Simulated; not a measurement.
# BaBe6H12: a trial structure relaxed, part 2 of 3

Where does this trial cell of BaBe6H12 go when cell and atoms are let free?

DFT PBE, scalar-relativistic, plane waves, PAW.

## Step 3: A loose first relaxation

The input, input.yaml:

```yaml
crystal:
  lattice:
    - [-3.37665516, 3.37665516, 3.37665516]
    - [3.37665516, -3.37665516, 3.37665516]
    - [3.37665516, 3.37665516, -3.37665516]
  atoms:
    - { symbol: Ba, position: [0.0, 0.0, 0.0] }
    - { symbol: Be, position: [0.75, 0.25, 0.5] }
    - { symbol: Be, position: [0.25, 0.75, 0.5] }
    - { symbol: Be, position: [0.5, 0.25, 0.75] }
    - { symbol: Be, position: [0.75, 0.5, 0.25] }
    - { symbol: Be, position: [0.5, 0.75, 0.25] }
    - { symbol: Be, position: [0.25, 0.5, 0.75] }
    - { symbol: H, position: [0.625, 0.25, 0.625] }
    - { symbol: H, position: [0.75, 0.375, 0.375] }
    - { symbol: H, position: [0.625, 0.0, 0.375] }
    - { symbol: H, position: [0.0, 0.375, 0.625] }
    - { symbol: H, position: [0.375, 0.0, 0.625] }
    - { symbol: H, position: [0.0, 0.625, 0.375] }
    - { symbol: H, position: [0.375, 0.75, 0.375] }
    - { symbol: H, position: [0.25, 0.625, 0.625] }
    - { symbol: H, position: [0.625, 0.375, 0.0] }
    - { symbol: H, position: [0.375, 0.375, 0.75] }
    - { symbol: H, position: [0.625, 0.625, 0.25] }
    - { symbol: H, position: [0.375, 0.625, 0.0] }
basis:
  ecutwfc: 420
kpoints:
  mp_grid: { grid: [4, 4, 4] }
hamiltonian:
  xc: pbe
scf:
  occupations: { method: gaussian, width: 0.1 }
  lower_state_search: "off"
output:
  forces: true
  stress: true
  eigenvalues: true
relax:
  adjacent_minimum: "off"
  f_tol: 0.04
  max_steps: 70
  cell: { stress_tol: 0.4 }
```

The run is started by

```bash
> dft run input.yaml --threads 1 --pin off --max-ram 2048MiB --backend cpu --events-out ev --progress --plain --runs-dir out
```

Log:

```text
Warning: RAYON_NUM_THREADS=1 ignored (pool sized by the plan → 1); use --threads N
Engine: dft, x86_64-unknown-linux-gnu
Pseudopotentials: kind: paw
Pseudopotential: Ba, paw, valence charge 10, recommended cutoff 420 eV (normal), Ba.paw
Pseudopotential: Be, paw, valence charge 2, recommended cutoff 420 eV (normal), Be.paw
Pseudopotential: H, paw, valence charge 1, recommended cutoff 420 eV (normal), H.paw
Functional definition: PBE
  parameter kappa = 0.804
  parameter beta = 0.06672455060314922
  exchange = pbe_x(kappa = kappa, mu = beta*pi^2/3)
  correlation = pbe_c(beta = beta)
Crystal: 19 atoms, lattice volume = 154.000 Å³
Basis set: ecut = 420 eV, 3043 PW (Γ), exchange–correlation on 80×80×80 points (8 copies of the dense FFT grid, shifted against one another)
Bands: 36, of which v1, the nominal top of the filled ones, is band 17 counted from 1 (16 counted from 0)
Symmetry: 48 space group operations
Space group: Im-3m (ITA 229), of the structure as read, at distance tolerance 5.4e-5 Å
k-points: 8 of 64
Non-local potential: Ba, projectors of the file, l = 0: 3, l = 1: 2, l = 2: 2, l = 3: 2
Non-local potential: Be, projectors of the file, l = 0: 2, l = 1: 2, l = 2: 1
Non-local potential: H, projectors of the file, l = 0: 2, l = 1: 1
PAW form: soft (Blöchl's): semilocal exchange-correlation on the pseudo side does not see the compensation charge
PAW one-centre angular grid: Ba, 194 points (default); XC on 64 Gauss nodes
PAW one-centre angular grid: Be, 110 points (default); XC on 64 Gauss nodes
PAW one-centre angular grid: H, 110 points (default); XC on 64 Gauss nodes
Initial density: superposition of atomic densities (neutral atoms: chi_scale 0, normalization atom), corrected by the library's trained network
Initial wavefunctions: pseudopotential atomic-orbital guess
Functional: x = pbe(κ = 0.804, μ = 0.2195149727645171), c = pbe(β = 0.06672455060314922)
SCF iter   1: F=—  HF=-6686.144824 eV  |F-HF|=—  |Δ(HF+E_count)|=         —  Δρ=1.47e-2  dr2=1.06e0  ethr=1.77e-3  ⟨swp⟩=9.1  Hψ=2028  notcnv=0  defer=13
preconditioner: auto → Kerker (q_TF=auto, 2.121 Å⁻¹)  [metal: Δε(μ)=0.054 eV  Ē_g=12.122 eV  σ=0.100 eV  W_gap=0.30  n_scr=18 (ndim 8)  ℏωp=16.9 eV  f_vac=0.000  D(μ)=7.63/eV (n_scr^D=78)]
SCF iter   2: F=—  HF=-6685.980083 eV  |F-HF|=—  |Δ(HF+E_count)|=   1.65e-1  Δρ=9.52e-3  dr2=5.04e-1  ethr=1.77e-3  ⟨swp⟩=2.5  Hψ=405  notcnv=0  defer=90
SCF iter   3: F=—  HF=-6685.845710 eV  |F-HF|=—  |Δ(HF+E_count)|=   1.34e-1  Δρ=2.76e-3  dr2=1.59e-2  ethr=1.48e-3  ⟨swp⟩=3.9  Hψ=401  notcnv=0  defer=93
SCF iter   4: F=—  HF=-6685.847953 eV  |F-HF|=—  |Δ(HF+E_count)|=   2.24e-3  Δρ=5.53e-4  dr2=5.23e-4  ethr=4.67e-5  ⟨swp⟩=2.2  Hψ=350  notcnv=0  defer=90
SCF iter   5: F=—  HF=-6685.848510 eV  |F-HF|=—  |Δ(HF+E_count)|=   5.57e-4  Δρ=1.67e-4  dr2=4.62e-5  ethr=1.54e-6  ⟨swp⟩=2.2  Hψ=331  notcnv=0  defer=90
SCF iter   6: F=—  HF=-6685.848215 eV  |F-HF|=—  |Δ(HF+E_count)|=   2.95e-4  Δρ=2.68e-5  dr2=1.10e-6  ethr=1.36e-7  ⟨swp⟩=2.0  Hψ=365  notcnv=0  defer=91
SCF iter   7: F=-6685.848217 eV  HF=-6685.848216 eV  |F-HF|=6.82e-8  |Δ(HF+E_count)|=   1.76e-6  Δρ=5.49e-6  dr2=8.24e-8  ethr=2.94e-10  ⟨swp⟩=13.8  Hψ=2103  notcnv=0
SCF 1 converged in 7 iterations: F = -6685.848217 eV  dr2 = 8.24e-8
relax step   1: F+E_penalty+E_count = -6685.84821654 eV  Δ(F+E_penalty+E_count) = +0.000e0 eV  max|allowed force component| = 7.115e-1 eV/Å  Δτ_max = 0.0000 Å  P = +33.754 GPa  Ω = 154.000 Å³  (7 SCF iters, dr2 threshold 1.00e-7 eV, accepted)
Crystal: 19 atoms, lattice volume = 177.638 Å³
Basis set: ecut = 420 eV, 3511 PW (Γ), exchange–correlation on 80×80×80 points (8 copies of the dense FFT grid, shifted against one another)
Initial density: handed on by an earlier stage of this run
Initial wavefunctions: those handed on with the density
iter 1 solved again at ethr=3.05e-3 eV; its pass at ethr=3.10e-3 eV (dr2=1.04e0 eV) is discarded
SCF iter   1: F=—  HF=-6690.412716 eV  |F-HF|=—  |Δ(HF+E_count)|=         —  Δρ=2.04e-2  dr2=1.03e0  ethr=3.05e-3  ⟨swp⟩=2.1  Hψ=1809  notcnv=0
preconditioner: auto → LDOS  [metal: Δε(μ)=0.096 eV  Ē_g=9.897 eV  σ=0.100 eV  W_gap=0.46  n_scr=18 (ndim 8)  ℏωp=14.2 eV  f_vac=0.018  D(μ)=5.06/eV (n_scr^D=42)  β→1.0]
SCF iter   2: F=—  HF=-6690.074085 eV  |F-HF|=—  |Δ(HF+E_count)|=   3.39e-1  Δρ=4.12e-3  dr2=6.08e-2  ethr=3.04e-3  ⟨swp⟩=5.0  Hψ=617  notcnv=0
preconditioner: auto → Resta (q_TF=auto, 2.071 Å⁻¹)  ε∞=2.8  [insulator: Δε(μ)=0.125 eV  Ē_g=11.902 eV  σ=0.100 eV  W_gap=0.57  n_scr=18 (ndim 8)  ℏωp=15.8 eV  f_vac=0.000  D(μ)=4.29/eV (n_scr^D=18)  ε∞_Penn≈2.8  β→0.5]
SCF iter   3: F=—  HF=-6690.097575 eV  |F-HF|=—  |Δ(HF+E_count)|=   2.35e-2  Δρ=1.82e-3  dr2=6.88e-3  ethr=1.79e-4  ⟨swp⟩=3.4  Hψ=532  notcnv=0  defer=80
SCF iter   4: F=—  HF=-6690.105541 eV  |F-HF|=—  |Δ(HF+E_count)|=   7.97e-3  Δρ=3.90e-4  dr2=3.70e-4  ethr=2.02e-5  ⟨swp⟩=2.5  Hψ=361  notcnv=0  defer=80
SCF iter   5: F=—  HF=-6690.105498 eV  |F-HF|=—  |Δ(HF+E_count)|=   4.28e-5  Δρ=7.71e-5  dr2=1.53e-5  ethr=1.09e-6  ⟨swp⟩=2.0  Hψ=333  notcnv=0  defer=80
SCF iter   6: F=-6690.105532 eV  HF=-6690.105531 eV  |F-HF|=5.90e-7  |Δ(HF+E_count)|=   3.32e-5  Δρ=1.30e-5  dr2=5.03e-7  ethr=5.59e-9  ⟨swp⟩=14.9  Hψ=2175  notcnv=0
SCF 2 converged in 6 iterations: F = -6690.105532 eV  dr2 = 5.03e-7
relax step   2: F+E_penalty+E_count = -6690.10553204 eV  Δ(F+E_penalty+E_count) = -4.257e0 eV  max|allowed force component| = 6.330e-1 eV/Å  Δτ_max = 0.0371 Å  P = +19.530 GPa  Ω = 177.638 Å³  energy of the carried Pulay correction = -2.753e-2 eV  (6 SCF iters, dr2 threshold 1.90e-6 eV, accepted)
Crystal: 19 atoms, lattice volume = 203.605 Å³
Basis set: ecut = 420 eV, 3997 PW (Γ), exchange–correlation on 80×80×80 points (8 copies of the dense FFT grid, shifted against one another)
iter 1 solved again at ethr=3.05e-3 eV; its pass at ethr=3.10e-3 eV (dr2=1.04e0 eV) is discarded
SCF iter   1: F=—  HF=-6693.404215 eV  |F-HF|=—  |Δ(HF+E_count)|=         —  Δρ=2.01e-2  dr2=1.03e0  ethr=3.05e-3  ⟨swp⟩=2.2  Hψ=1914  notcnv=0
preconditioner: auto → LDOS  [insulator: Δε(μ)=0.117 eV  Ē_g=9.346 eV  σ=0.100 eV  W_gap=0.59  n_scr=18 (ndim 8)  ℏωp=13.3 eV  f_vac=0.016  D(μ)=2.57/eV (n_scr^D=12)  ε∞_Penn≈3.0  β→1.0]
SCF iter   2: F=—  HF=-6693.079519 eV  |F-HF|=—  |Δ(HF+E_count)|=   3.25e-1  Δρ=3.64e-3  dr2=3.05e-2  ethr=3.04e-3  ⟨swp⟩=3.2  Hψ=781  notcnv=0  defer=25
preconditioner: auto → Resta (q_TF=auto, 2.025 Å⁻¹)  ε∞=2.8  [insulator: Δε(μ)=0.241 eV  Ē_g=9.772 eV  σ=0.100 eV  W_gap=0.86  n_scr=18 (ndim 8)  ℏωp=13.3 eV  f_vac=0.001  D(μ)=2.02/eV (n_scr^D=12)  ε∞_Penn≈2.8  β→0.5]
SCF iter   3: F=—  HF=-6693.086458 eV  |F-HF|=—  |Δ(HF+E_count)|=   6.94e-3  Δρ=1.27e-3  dr2=4.83e-3  ethr=8.96e-5  ⟨swp⟩=2.0  Hψ=411  notcnv=0  defer=61
SCF iter   4: F=—  HF=-6693.090243 eV  |F-HF|=—  |Δ(HF+E_count)|=   3.79e-3  Δρ=2.13e-4  dr2=1.46e-4  ethr=1.42e-5  ⟨swp⟩=2.2  Hψ=338  notcnv=0  defer=61
SCF iter   5: F=—  HF=-6693.089486 eV  |F-HF|=—  |Δ(HF+E_count)|=   7.57e-4  Δρ=5.14e-5  dr2=5.33e-6  ethr=4.30e-7  ⟨swp⟩=2.2  Hψ=385  notcnv=0  defer=68
SCF iter   6: F=-6693.089498 eV  HF=-6693.089498 eV  |F-HF|=2.25e-7  |Δ(HF+E_count)|=   1.24e-5  Δρ=7.89e-6  dr2=2.45e-7  ethr=5.59e-9  ⟨swp⟩=17.6  Hψ=2396  notcnv=0
the search or the solves at the SCF's close seem to have found levels that the self-consistency loop had missed (the run counts 1). By its estimate they hold under 1e-12 electrons; where the run keeps them, the occupations were computed again with them
SCF 3 converged in 6 iterations: F = -6693.089498 eV  dr2 = 2.45e-7
relax step   3: F+E_penalty+E_count = -6693.08949842 eV  Δ(F+E_penalty+E_count) = -2.984e0 eV  max|allowed force component| = 4.806e-1 eV/Å  Δτ_max = 0.0713 Å  P = +9.340 GPa  Ω = 203.605 Å³  energy of the carried Pulay correction = -5.363e-2 eV  (6 SCF iters, dr2 threshold 1.90e-6 eV, accepted)
[... from here on, the SCF cycles and remarks between the steps are left out ...]
relax step   4: F+E_penalty+E_count = -6694.84568580 eV  Δ(F+E_penalty+E_count) = -1.756e0 eV  max|allowed force component| = 1.932e-1 eV/Å  Δτ_max = 0.1352 Å  P = +1.198 GPa  Ω = 232.011 Å³  energy of the carried Pulay correction = -7.823e-2 eV  (6 SCF iters, dr2 threshold 1.90e-6 eV, accepted)
relax step   5: F+E_penalty+E_count = -6695.05669004 eV  Δ(F+E_penalty+E_count) = -2.110e-1 eV  max|allowed force component| = 4.779e-2 eV/Å  Δτ_max = 0.0930 Å  P = -1.319 GPa  Ω = 237.428 Å³  energy of the carried Pulay correction = -8.253e-2 eV  (5 SCF iters, dr2 threshold 1.90e-6 eV, accepted)
relax step   6: F+E_penalty+E_count = -6695.15112993 eV  Δ(F+E_penalty+E_count) = -9.444e-2 eV  max|allowed force component| = 4.609e-2 eV/Å  Δτ_max = 0.0462 Å  P = -1.528 GPa  Ω = 231.805 Å³  energy of the carried Pulay correction = -7.807e-2 eV  (5 SCF iters, dr2 threshold 1.90e-6 eV, accepted)
relax step   7: F+E_penalty+E_count = -6695.26812454 eV  Δ(F+E_penalty+E_count) = -1.170e-1 eV  max|allowed force component| = 7.223e-2 eV/Å  Δτ_max = 0.0453 Å  P = -1.767 GPa  Ω = 225.816 Å³  energy of the carried Pulay correction = -7.317e-2 eV  (5 SCF iters, dr2 threshold 1.90e-6 eV, accepted)
relax step   8: F+E_penalty+E_count = -6696.05057025 eV  Δ(F+E_penalty+E_count) = -7.824e-1 eV  max|allowed force component| = 1.082e-1 eV/Å  Δτ_max = 0.1824 Å  P = -2.140 GPa  Ω = 198.192 Å³  energy of the carried Pulay correction = -4.850e-2 eV  (7 SCF iters, dr2 threshold 1.90e-6 eV, accepted)
relax step   9: F+E_penalty+E_count = -6696.43279426 eV  Δ(F+E_penalty+E_count) = -3.822e-1 eV  max|allowed force component| = 8.023e-2 eV/Å  Δτ_max = 0.1654 Å  P = -0.773 GPa  Ω = 172.221 Å³  energy of the carried Pulay correction = -2.158e-2 eV  (6 SCF iters, dr2 threshold 1.90e-6 eV, accepted)
relax step  10: F+E_penalty+E_count = -6696.44932302 eV  Δ(F+E_penalty+E_count) = -1.653e-2 eV  max|allowed force component| = 1.530e-2 eV/Å  Δτ_max = 0.0240 Å  P = +0.409 GPa  Ω = 170.988 Å³  energy of the carried Pulay correction = -2.019e-2 eV  (5 SCF iters, dr2 threshold 1.49e-6 eV, accepted)
relax step  11: F+E_penalty+E_count = -6696.44976481 eV  Δ(F+E_penalty+E_count) = -4.418e-4 eV  max|allowed force component| = 3.977e-6 eV/Å  Δτ_max = 0.0010 Å  P = +0.050 GPa  Ω = 171.993 Å³  energy of the carried Pulay correction = -2.132e-2 eV  (4 SCF iters, dr2 threshold 4.18e-7 eV, accepted)
Basis set: ecut = 420 eV, 3367 PW (Γ), exchange–correlation on 90×90×90 points (8 copies of the dense FFT grid, shifted against one another)
Initial wavefunctions: pseudopotential atomic-orbital guess (no wavefunctions were taken with the density)
iter 1 solved again at ethr=7.13e-7 eV; its pass at ethr=3.10e-3 eV (dr2=2.42e-4 eV) is discarded
SCF iter   1: F=—  HF=-6696.471315 eV  |F-HF|=—  |Δ(HF+E_count)|=         —  Δρ=5.61e-4  dr2=3.65e-5  ethr=7.13e-7  ⟨swp⟩=6.1  Hψ=2610  notcnv=0  defer=2
preconditioner: auto → Kerker (q_TF=auto, 2.082 Å⁻¹)  [metal: Δε(μ)=0.067 eV  Ē_g=11.440 eV  σ=0.100 eV  W_gap=0.36  n_scr=18 (ndim 8)  ℏωp=16.0 eV  f_vac=0.000  D(μ)=4.77/eV (n_scr^D=42)]
SCF iter   2: F=—  HF=-6696.474344 eV  |F-HF|=—  |Δ(HF+E_count)|=   3.03e-3  Δρ=2.89e-4  dr2=9.51e-6  ethr=1.07e-7  ⟨swp⟩=2.0  Hψ=404  notcnv=0  defer=1
SCF iter   3: F=—  HF=-6696.475395 eV  |F-HF|=—  |Δ(HF+E_count)|=   1.05e-3  Δρ=8.31e-6  dr2=6.44e-8  ethr=2.80e-8  ⟨swp⟩=2.0  Hψ=372  notcnv=0  defer=1
SCF iter   4: F=—  HF=-6696.475395 eV  |F-HF|=—  |Δ(HF+E_count)|=   1.14e-7  Δρ=1.64e-6  dr2=1.33e-8  ethr=3.58e-11  ⟨swp⟩=12.0  Hψ=1598  notcnv=0
SCF iter   5: F=-6696.475395 eV  HF=-6696.475395 eV  |F-HF|=1.77e-9  |Δ(HF+E_count)|=   6.30e-9  Δρ=4.84e-7  dr2=3.19e-10  ethr=3.58e-11  ⟨swp⟩=4.5  Hψ=774  notcnv=0
SCF 12 converged in 5 iterations: F = -6696.475395 eV  dr2 = 3.19e-10
relax step  12: F+E_penalty+E_count = -6696.47539492 eV  Δ(F+E_penalty+E_count) = -2.563e-2 eV  max|allowed force component| = 4.896e-4 eV/Å  Δτ_max = 0.0000 Å  P = +0.147 GPa  Ω = 171.993 Å³  stress off target by 1.47e-1 GPa  SCF on the basis re-selected at this cell (its energy is not comparable with the rows above)  (5 SCF iters)
basis re-selected at this cell: Δ(F+E_penalty+E_count) = -2.563e-2 eV, ΔP = +0.098 GPa vs the last step (what re-selecting the basis moved, of the pressure what is left beyond the Pulay correction that the steps carried, after the strain that the cell walked since its last selection, with what the two solves' SCF thresholds leave and, on support functions, any second-order correction that the steps lacked; it is no measure of the basis error at this ecutwfc). The dense FFT grid was sized anew with the basis: this SCF ran on 45×45×45 points, the steps before it on 40×40×40, so part of this shift can come from that change (see relax.cell in the input reference). This SCF's stress stands 1.47e-1 GPa from its target on what of the cell is left free (relax.cell.stress_tol is 4.00e-1 GPa) and its largest allowed force component is 4.90e-4 eV/Å (relax.f_tol is 4.00e-2 eV/Å): within both
SCF converged after 5 iterations
Free energy (F): -6696.475395 eV
Harris-Foulkes:  -6696.475395 eV  (|F-HF|=1.77e-9)
Internal energy: -6696.451557 eV  (E = F + TS)
E sigma→0 (E₀):  -6696.463476 eV
Entropy (-TS):   -0.023838 eV (-1.255 meV/atom)
Fermi energy:    4.214458 eV
--- Per-component energies (eV) ---
  E_band       = -133.301281
  E_kinetic    = 455.269382
  E_local      = -530.648676  (includes V_loc(G=0)·N_el)
  E_nonlocal   = 102.017697
  E_hartree    = 144.678582
  E_xc         = -392.736377
  E_vxc        = -397.171086  (∫ρ·V_xc dr)
  E_paw        = -5589.320455  (= ΣΔE_a)
  E_vpaw       = -52.109785  (= ΣTr[D̂ρ^β])
  E_aug_tail   = -0.015812  (compensation charges beyond the density's cutoff)
  E_ewald      = -885.695898
  E_smearing   = -0.023838  (= −TS)
  E_closure    = -0.000000  (closes the sum)
  Σ components = -6696.475395   (vs F -6696.475395, Δ=0.00e0)
--- Forces (eV/Å), atoms counted from 1 ---
  atom   1  Ba    -0.00000000     0.00000000    -0.00000000
  atom   2  Be     0.00000000    -0.00000000    -0.00000000
  atom   3  Be     0.00000000    -0.00000000    -0.00000000
  atom   4  Be    -0.00000000     0.00000000     0.00000000
  atom   5  Be     0.00000000     0.00000000    -0.00000000
  atom   6  Be     0.00000000    -0.00000000    -0.00000000
  atom   7  Be    -0.00000000    -0.00000000     0.00000000
  atom   8  H      0.00048960    -0.00000000     0.00048960
  atom   9  H     -0.00000000    -0.00048960    -0.00048960
  atom  10  H     -0.00048960     0.00000000     0.00048960
  atom  11  H      0.00000000     0.00048960    -0.00048960
  atom  12  H      0.00048960    -0.00000000    -0.00048960
  atom  13  H     -0.00000000    -0.00048960     0.00048960
  atom  14  H     -0.00048960     0.00000000    -0.00048960
  atom  15  H      0.00000000     0.00048960     0.00048960
  atom  16  H     -0.00048960     0.00048960     0.00000000
  atom  17  H     -0.00048960    -0.00048960     0.00000000
  atom  18  H      0.00048960     0.00048960     0.00000000
  atom  19  H      0.00048960    -0.00048960     0.00000000
  max |Σ_I F_I| component: 1.77e-17 eV/Å
--- Stress (GPa, compression-positive) ---
        0.147250       0.000000       0.000000
        0.000000       0.147250       0.000000
       -0.000000       0.000000       0.147250
  P = ⅓ Tr σ = 0.1473 GPa (1.473 kbar)
--- Band table (eV; the first three rows and the last of 8) ---
  k-point 0: bands = ["-24.6026", "-9.7705", "-9.7705", "-9.7705", "-5.6352", "-2.7065", "-2.7065", "-2.7065", "-1.5778", "-1.5778", "-1.5778", "-0.1944", "-0.1944", "0.1702", "0.1702", "0.1702", "4.1014", "4.1014", "7.6960", "7.6960", "7.6960", "7.7806", "8.0465", "8.0465", "8.0465", "9.4640", "9.4640", "10.2187", "10.2187", "10.2187", "10.3324", "10.8233", "10.8233", "10.8233", "10.8385", "10.8844"]
  k-point 1: bands = ["-24.6023", "-9.7969", "-9.7778", "-9.7689", "-5.3183", "-3.4534", "-3.0051", "-2.6545", "-1.6625", "-1.4391", "-1.0958", "-0.8819", "-0.3126", "0.4687", "0.8645", "1.0401", "4.1842", "4.2512", "6.4855", "6.9576", "6.9585", "7.3433", "7.8867", "8.3469", "8.6585", "8.9577", "9.3518", "9.4353", "10.1919", "10.3112", "10.3924", "10.6404", "10.8225", "10.8972", "10.9092", "11.0474"]
  k-point 2: bands = ["-24.6021", "-9.8222", "-9.7851", "-9.7674", "-4.6079", "-4.3965", "-3.2012", "-2.5764", "-1.7300", "-1.5363", "-1.2686", "-0.6962", "-0.2370", "0.7745", "1.5096", "1.7045", "4.0132", "4.2624", "5.8446", "6.6470", "6.7598", "6.9005", "7.4331", "7.8588", "7.9246", "8.9743", "10.0122", "10.1631", "10.1951", "10.2282", "10.2538", "10.7227", "10.9280", "10.9425", "10.9511", "11.0776"]
  k-point 7: bands = ["-24.6016", "-9.8032", "-9.8032", "-9.8032", "-3.8406", "-3.8406", "-3.4347", "-3.4347", "-3.4347", "-1.1206", "-1.1206", "-1.1206", "1.5546", "1.5546", "1.5546", "1.7122", "2.9757", "6.9343", "6.9343", "6.9343", "7.5991", "7.5991", "7.5991", "7.6294", "7.6294", "8.0646", "8.3234", "8.3234", "8.7352", "8.7352", "8.7352", "9.6167", "9.6167", "9.6167", "10.7726", "10.7726"]
--- Relaxed structure (11 steps of the walk, 11 accepted, 1 SCFs on fresh bases) ---
  F+E_penalty+E_count = -6696.47539492 eV   max|allowed force component| = 4.896e-4 eV/Å   (the final SCF, on the basis selected at the relaxed cell)
  cell:  # Å, volume = 171.9927 Å³
    - [-3.503348592131021, 3.503348592131021, 3.503348592131021]
    - [3.503348592131021, -3.503348592131021, 3.503348592131021]
    - [3.503348592131021, 3.503348592131021, -3.503348592131021]
  atoms:
    - { symbol: Ba, position: [5.4077915126948504e-20, 1.2167530903563467e-18, 5.137401937060136e-19] }
    - { symbol: Be, position: [0.75, 0.25000000000000006, 0.5] }
    - { symbol: Be, position: [0.25000000000000006, 0.75, 0.5] }
    - { symbol: Be, position: [0.5, 0.24999999999999997, 0.75] }
    - { symbol: Be, position: [0.75, 0.5, 0.25] }
    - { symbol: Be, position: [0.5, 0.75, 0.25] }
    - { symbol: Be, position: [0.24999999999999997, 0.5, 0.75] }
    - { symbol: H, position: [0.7038344378360347, 0.4076688756720694, 0.7038344378360347] }
    - { symbol: H, position: [0.5923311243279304, 0.2961655621639652, 0.2961655621639652] }
    - { symbol: H, position: [0.7038344378360347, 0.0, 0.2961655621639653] }
    - { symbol: H, position: [0.0, 0.2961655621639653, 0.7038344378360347] }
    - { symbol: H, position: [0.2961655621639653, -2.7755575615628914e-17, 0.7038344378360346] }
    - { symbol: H, position: [0.0, 0.7038344378360347, 0.2961655621639653] }
    - { symbol: H, position: [0.2961655621639652, 0.5923311243279304, 0.2961655621639652] }
    - { symbol: H, position: [0.40766887567206933, 0.7038344378360347, 0.7038344378360346] }
    - { symbol: H, position: [0.7038344378360346, 0.29616556216396533, 0.0] }
    - { symbol: H, position: [0.2961655621639652, 0.2961655621639652, 0.5923311243279304] }
    - { symbol: H, position: [0.7038344378360346, 0.7038344378360346, 0.40766887567206933] }
    - { symbol: H, position: [0.2961655621639653, 0.7038344378360346, -2.7755575615628914e-17] }
```

Run time: 34 s. Hardware: 1 thread of Intel Xeon Platinum 8488C (Sapphire Rapids), shared host; peak memory 0.5 GiB.

Relaxation path:

```csv
step,E - E(step 1) (eV/cell),largest force component (eV/Å),pressure (GPa),volume (Å³)
1,0.0000,0.7115,33.75,154.00
2,-4.2573,0.6330,19.53,177.64
3,-7.2413,0.4806,9.34,203.61
4,-8.9975,0.1932,1.20,232.01
5,-9.2085,0.0478,-1.32,237.43
6,-9.3029,0.0461,-1.53,231.81
7,-9.4199,0.0722,-1.77,225.82
8,-10.2024,0.1082,-2.14,198.19
9,-10.5846,0.0802,-0.77,172.22
10,-10.6011,0.0153,0.41,170.99
11,-10.6015,0.0000,0.05,171.99
12,-10.6272,0.0005,0.15,171.99
```

Step 1 is the start. Step 12 repeats the geometry before it on a plane-wave basis chosen anew for that cell, so its energy need not be comparable with the rows above.

Lengths and angles in the start's conventional setting:

|  | before | after | change |
| --- | --- | --- | --- |
| a (Å) | 6.753 | 7.007 | +3.8 % |
| b (Å) | 6.753 | 7.007 | +3.8 % |
| c (Å) | 6.753 | 7.007 | +3.8 % |
| volume (Å³/atom) | 8.11 | 9.05 | +11.7 % |
| shortest distance (Å) | 1.194 | 1.464 | +22.7 % |
| space group (0.01 Å) | Im-3m | Im-3m | same |

Forces and stress were held to the start's 48 operations: a distortion of lower symmetry was not tested.

[end of part 2 of 3]
